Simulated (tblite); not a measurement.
**GFN1-xTB run of C2H6BNOSSi (SMILES C[Si]1(S)B(N)C1=O)**

We compute a geometry optimisation of C2H6BNOSSi. 

The results are computed with tblite 0.8.0.

6 further runs of the same task are left out: 6 set aside as unsound or not needed.

### Step 1. The molecule

The species is C2H6BNOSSi (13 atoms), meant as a singlet with charge 0. As SMILES, `C[Si]1(S)B(N)C1=O`. Geometry: a rough force-field guess. This is one conformer, not always the lowest. The run starts from this shape.

Bond lengths: C1–Si2 1.868 Å, Si2–S3 2.120 Å, Si2–B4 1.806 Å, B4–N5 1.498 Å, Si2–C6 1.793 Å, B4–C6 1.710 Å, C6–O7 1.206 Å, C1–H8 1.058 Å, C1–H9 1.121 Å, C1–H10 1.172 Å, S3–H11 1.390 Å, N5–H12 1.084 Å, N5–H13 1.103 Å. Some angles: C1–Si2–S3 117.5°, C1–Si2–B4 123.3°, C1–Si2–C6 115.8°, S3–Si2–B4 115.4°, S3–Si2–C6 112.7°, B4–Si2–C6 56.7°, Si2–B4–N5 151.7°, Si2–B4–C6 61.3°, N5–B4–C6 146.3°, Si2–C6–B4 62.0°.

### Step 2. A structure relaxation at GFN1-xTB

Input file start.xyz:

```xyz
13

C     -0.574200    -1.418800     1.140100
Si     0.421200    -0.426900    -0.090500
S      2.388700    -1.089300    -0.517800
B      0.089500     1.308400    -0.462800
N      0.065000     2.757100    -0.084200
C     -0.460900     0.113400    -1.555300
O     -0.987200    -0.198400    -2.594900
H     -0.686500    -2.406500     0.778000
H     -0.131300    -1.339600     2.166700
H     -1.624900    -0.906900     1.223100
H      1.951200    -2.344600    -0.925300
H      0.544700     2.819400     0.885600
H     -0.975100     3.097800     0.052000
```

Input file xtb_job.py:

```python
"""GFN1-xTB geometry optimisation"""
import json
import numpy as np
from tblite.interface import Calculator
from tblite.interface import symbols_to_numbers
from scipy.optimize import minimize

symbols = list(map(str, np.loadtxt("start.xyz", skiprows=2, usecols=0, dtype=str, ndmin=1)))
numbers = np.array(symbols_to_numbers(symbols))
positions = np.loadtxt("start.xyz", skiprows=2, usecols=(1, 2, 3), ndmin=2) / 0.52917721

calculator = Calculator("GFN1-xTB", numbers, positions, charge=0, uhf=0)
calculator.set("verbosity", 0)
calculator.set("accuracy", 0.01)
last, frames, energies, grads = [None], [], [], []

def fun(x):
    calculator.update(x.reshape(-1, 3))
    last[0] = calculator.singlepoint(last[0])
    return float(last[0].get('energy')), last[0].get('gradient').ravel()

def show(x):
    e, g = fun(x)
    frames.append(x.reshape(-1, 3).tolist())
    energies.append(e)
    grads.append(g.reshape(-1, 3).tolist())
    print(f"{len(energies) - 1:4d} {e:16.9f} {np.abs(g).max():12.3e} {np.linalg.norm(g):12.3e}")

print("step      energy/Eh       max grad     grad norm")
show(positions.ravel())
opt = minimize(fun, positions.ravel(), jac=True, method="BFGS", callback=show, options={"gtol": 3e-05, "maxiter": 500})
print("converged:", opt.success, "-", opt.message)
fun(opt.x)
sp = last[0]
final = opt.x.reshape(-1, 3)
print("final geometry (angstrom)")
for s, p in zip(symbols, final * 0.529177210903):
    print(f"{s:<2} {p[0]:12.6f} {p[1]:12.6f} {p[2]:12.6f}")
print(f"Energy: {sp.get('energy') * 2625.4996:.8f} kJ/mol")
eps = np.atleast_2d(sp.get("orbital-energies")) * 27.211386
occ = np.atleast_2d(sp.get("orbital-occupations"))
filled = occ.sum(axis=0) if eps.shape[0] == 1 else occ[0]
homo = np.nonzero(filled > 0.5)[0].max()
print(f"HOMO {eps[0, homo]:.4f} eV")
if homo + 1 < eps.shape[1]:
    print(f"LUMO {eps[0, homo + 1]:.4f} eV, gap {eps[0, homo + 1] - eps[0, homo]:.4f} eV")
mu = sp.get("dipole") * 2.541746
print(f"dipole: {np.linalg.norm(mu):.4f} D, components " + " ".join(f"{c:.4f}" for c in mu))
q = sp.get("charges")
print("Charges:", " ".join(f"{s}{i + 1}={c:+.4f}" for i, (s, c) in enumerate(zip(symbols, q))))
out = {k: np.asarray(sp.get(k)).tolist() for k in ("energy", "gradient", "charges", "dipole", "orbital-energies", "orbital-occupations")}
out.update(symbols=symbols, positions=(positions * 0.529177210903).tolist(), final=final.tolist(), frames=frames, step_energies=energies, grads=grads, success=bool(opt.success))
json.dump(out, open("results.json", "w"))
```

Started as:

```bash
$ python xtb_job.py
```

Output:

```text
step      energy/Eh       max grad     grad norm
   0    -22.233629858    9.609e-02    1.978e-01
   1    -22.260989074    3.270e-02    9.503e-02
   2    -22.271441646    2.231e-02    5.629e-02
   3    -22.274870291    1.792e-02    5.447e-02
   4    -22.280737515    2.166e-02    5.185e-02
   5    -22.288348893    2.124e-02    4.449e-02
   6    -22.290328386    1.825e-02    3.476e-02
   7    -22.291873254    1.935e-02    3.004e-02
   8    -22.294159317    1.900e-02    3.579e-02
   9    -22.296554620    1.938e-02    4.347e-02
  10    -22.298706292    1.895e-02    4.375e-02
  11    -22.301043769    1.759e-02    3.354e-02
  12    -22.302652174    1.405e-02    2.762e-02
  13    -22.303599935    1.340e-02    2.717e-02
  14    -22.304879703    1.293e-02    2.549e-02
  15    -22.305727842    1.501e-02    2.947e-02
  16    -22.306334064    9.846e-03    2.019e-02
  17    -22.307199387    7.140e-03    1.889e-02
  18    -22.308000583    8.899e-03    2.484e-02
  19    -22.308984934    8.694e-03    2.619e-02
  20    -22.309887495    9.681e-03    2.225e-02
  21    -22.310477705    5.433e-03    1.653e-02
  22    -22.310903807    5.436e-03    1.830e-02
  23    -22.311593284    7.265e-03    2.195e-02
  24    -22.312574491    9.192e-03    2.225e-02
  25    -22.313193390    8.708e-03    1.836e-02
  26    -22.313620415    6.685e-03    1.459e-02
[... 126 lines of this table left out ...]
 153    -22.323795043    7.142e-05    1.309e-04
 154    -22.323795086    4.292e-05    8.464e-05
 155    -22.323795096    4.052e-05    8.170e-05
 156    -22.323795110    3.833e-05    8.610e-05
 157    -22.323795134    3.462e-05    9.491e-05
 158    -22.323795177    4.061e-05    1.111e-04
 159    -22.323795256    5.602e-05    1.369e-04
 160    -22.323795398    7.512e-05    1.742e-04
 161    -22.323795638    9.659e-05    2.229e-04
 162    -22.323795983    1.128e-04    2.683e-04
 163    -22.323796213    9.643e-05    2.285e-04
 164    -22.323796365    5.260e-05    1.165e-04
 165    -22.323796416    1.150e-05    2.290e-05
converged: True - Optimization terminated successfully.
final geometry (angstrom)
C     -0.280980    -1.159205     1.317663
Si     0.331277    -0.492143    -0.387217
S      1.544143    -1.906429    -1.328865
B      0.244871     1.479675    -0.649647
N     -0.651308     2.149492     0.268252
C     -0.126720     0.842212    -1.935742
O      0.186791     0.600711    -3.073281
H     -0.789998    -2.124508     1.226550
H      0.555006    -1.315130     2.009061
H     -0.977394    -0.480971     1.818125
H      1.649075    -2.801763    -0.363144
H     -0.328392     2.375361     1.190592
H     -1.336170     2.797799    -0.077646
Energy: -58611.11856173 kJ/mol
HOMO -9.5165 eV
LUMO -6.9567 eV, gap 2.5598 eV
dipole: 6.7277 D, components -0.9094 -1.0201 6.5875
Charges: C1=-0.1909 Si2=+0.3030 S3=-0.1585 B4=+0.0631 N5=-0.4947 C6=+0.2757 O7=-0.4839 H8=+0.0435 H9=+0.0428 H10=+0.0465 H11=+0.1516 H12=+0.1974 H13=+0.2043
```

Run time: 2.5 s. Hardware: 1 thread of Arm Neoverse V1, shared host.

Steps, from the record of the run:

```tsv
step	energy from the first frame kept (eV)	largest force (eV/Å)
0	0.0000	5.1596
7	-1.5849	1.1297
14	-1.9388	0.6860
21	-2.0911	0.4155
28	-2.1988	0.3324
35	-2.2824	0.4048
42	-2.3411	0.2459
49	-2.3808	0.2322
56	-2.4027	0.1494
63	-2.4186	0.1426
70	-2.4347	0.2261
77	-2.4444	0.0772
84	-2.4476	0.0386
91	-2.4488	0.0265
98	-2.4494	0.0371
105	-2.4513	0.0335
112	-2.4527	0.0116
119	-2.4528	0.0222
126	-2.4530	0.0074
133	-2.4531	0.0088
140	-2.4532	0.0166
147	-2.4534	0.0046
154	-2.4535	0.0027
161	-2.4535	0.0066
165	-2.4536	0.0008
```

After the run. Bond lengths: C1–Si2 1.930 Å, Si2–S3 2.088 Å, Si2–B4 1.991 Å, B4–N5 1.447 Å, B4–C6 1.483 Å, C6–O7 1.204 Å, C1–H8 1.095 Å, C1–H9 1.096 Å, C1–H10 1.093 Å, S3–H11 1.321 Å, N5–H12 1.003 Å, N5–H13 1.004 Å. Some angles: C1–Si2–S3 110.4°, C1–Si2–B4 116.4°, S3–Si2–B4 129.5°, Si2–B4–N5 113.7°, Si2–B4–C6 72.5°, N5–B4–C6 126.4°, B4–C6–O7 147.2°, Si2–C1–H8 112.2°, Si2–C1–H9 111.4°, Si2–C1–H10 113.1°. A long bond or contact: Si2–C6 2.095 Å.

### Step 3. Summary of results

Level: GFN1-xTB.

| quantity | value |
| --- | --- |
| total energy at the end | -22.32380 Eh |
| dipole moment | 6.73 D |
| HOMO energy | -9.52 eV |
| LUMO energy | -6.96 eV |
| HOMO–LUMO gap | 2.56 eV |

**Reading.** At the final geometry: Bond lengths: C1–Si2 1.930 Å, Si2–S3 2.088 Å, Si2–B4 1.991 Å, B4–N5 1.447 Å, B4–C6 1.483 Å, C6–O7 1.204 Å, C1–H8 1.095 Å, C1–H9 1.096 Å, C1–H10 1.093 Å, S3–H11 1.321 Å, N5–H12 1.003 Å, N5–H13 1.004 Å. Some angles: C1–Si2–S3 110.4°, C1–Si2–B4 116.4°, S3–Si2–B4 129.5°, Si2–B4–N5 113.7°, Si2–B4–C6 72.5°, N5–B4–C6 126.4°, B4–C6–O7 147.2°, Si2–C1–H8 112.2°, Si2–C1–H9 111.4°, Si2–C1–H10 113.1°. A long bond or contact: Si2–C6 2.095 Å. The optimisation took 165 steps and changed the energy by -2.454 eV.
